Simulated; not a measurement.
What does this script print? It uses an electronic-structure code, Python API.

Contents of `ch4bns2.xyz`:
```text
9

B     0.33830    1.02060   -0.79740
N     0.82990    0.24290    0.35220
C    -0.18230   -0.79420    0.64640
S    -1.75840   -0.18220    0.29320
S    -1.21820    0.35800   -1.67010
H     0.33000    2.25720   -0.70750
H     1.74180   -0.21170    0.03230
H     0.08560   -1.69720    0.05500
H    -0.07820   -1.03960    1.77880
```

`bde_ch4bns2.py`
```python
"""Cost of removing each kind of hydrogen from CH4BNS2, fragments frozen."""

import dft as az

BASIS_SET = "def2-TZVP"
XC = "cam_b3lyp"


def single_point(molecule, charge=0, unpaired=0):
    calc = (
        molecule.calculation()
        .basis(gaussian=BASIS_SET)  # atom-centred Gaussian functions
        .functional(XC)
    )
    if charge:
        calc = calc.charge(charge)
    if unpaired:
        calc = calc.spin("collinear", total=unpaired)
    report = calc.run(threads=1, backend="cpu").report
    if report["published_state_doubts"]:
        print("  doubts:", report["published_state_doubts"])
    return report["free_energy_ev"]

def without(molecule, index):
    rest = az.Crystal.molecule()
    for i, site in enumerate(molecule.cartesian_sites):
        if i != index:
            rest = rest.atom(site.symbol, site.position_ang)
    return rest

ch4bns2 = az.Crystal.molecule_from_extxyz("ch4bns2.xyz")

whole = single_point(ch4bns2, 0)
hydrogen = single_point(az.Crystal.molecule().atom("H", (0, 0, 0)), 0, 1)
print(f"E(molecule) = {whole:.5f} eV, E(H) = {hydrogen:.5f} eV")
for index in [5, 6, 8]:
    radical = single_point(without(ch4bns2, index), 0, 1)
    print(f"H{index}: homolysis {(radical + hydrogen - whole):.3f} eV")
    anion = single_point(without(ch4bns2, index), -1)
    print(f"H{index}: loss of a proton {(anion - whole):.3f} eV")
```

Output of `python bde_ch4bns2.py`:
```text
E(molecule) = -24939.56971 eV, E(H) = -13.57334 eV
H5: homolysis 3.951 eV
H5: loss of a proton 16.904 eV
H6: homolysis 4.367 eV
H6: loss of a proton 15.460 eV
H8: homolysis 4.507 eV
H8: loss of a proton 16.730 eV
```

What to keep in mind:
- Total energies depend on the basis set; only differences at equal settings carry meaning.
- The geometry is a force-field or estimated start, not a minimum of this method, and the basis set is short of its limit. All parts are taken at fixed geometry, without zero-point energy.
- Anions want diffuse functions, which this basis lacks.
- The whole script took 2.9 min on 1 thread of Arm Neoverse N1 (shared host), peak memory 0.68 GiB.
